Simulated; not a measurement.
# BiB2As: the cost of one run

Program: an electronic-structure code. Level of theory: DFT, plane waves, PAW, no spin polarisation. These are calculated values, not measurements.

### 1 The structure to begin with

The cell holds 4 atoms (AsB2Bi): a = 6.321 Å, b = 6.321 Å, c = 6.321 Å, α = 33.42°, β = 33.42°, γ = 33.42°.

As a file:

```
CELL_PARAMETERS angstrom
1.81775 1.04948 5.96274
-1.81775 1.04948 5.96274
0.00000 -2.09896 5.96274
ATOMIC_POSITIONS crystal
As 0.00191 0.00191 0.00191
Bi 0.49922 0.49922 0.49922
B 0.63266 0.63266 0.63266
B 0.11620 0.11620 0.11620
```

### 2 Run 1: r2SCAN

The input, input.yaml:

```yaml
crystal:
  lattice:
    - [1.8177519243, 1.0494795628, 5.9627434043]
    - [-1.8177519243, 1.0494795628, 5.9627434043]
    - [0.0, -2.0989591256, 5.9627434043]
  atoms:
    - { symbol: As, position: [0.0019147743, 0.0019147743, 0.0019147743] }
    - { symbol: Bi, position: [0.4992215511, 0.4992215511, 0.4992215511] }
    - { symbol: B, position: [0.6326636107, 0.6326636107, 0.6326636107] }
    - { symbol: B, position: [0.1162000639, 0.1162000639, 0.1162000639] }
kpoints:
  mp_grid: { grid: [4, 4, 4] }
hamiltonian:
  xc: r2scan
scf:
  occupations: { method: fermi_dirac, width: 0.02 }
md:
  ensemble: nve
  temperature: 200
  timestep: 1.5
  n_steps: 30
  initial_velocities: maxwell_boltzmann
  seed: 8686
```

Started as:

```console
> dft run input.yaml --threads 4 --pin off --max-ram 3686MiB --backend cpu --events-out ev --progress --plain --runs-dir out
```

What time and memory should one allow on 4 threads of Arm Neoverse N1, shared host?

About 1.8 min, with a peak of 0.55 GiB.
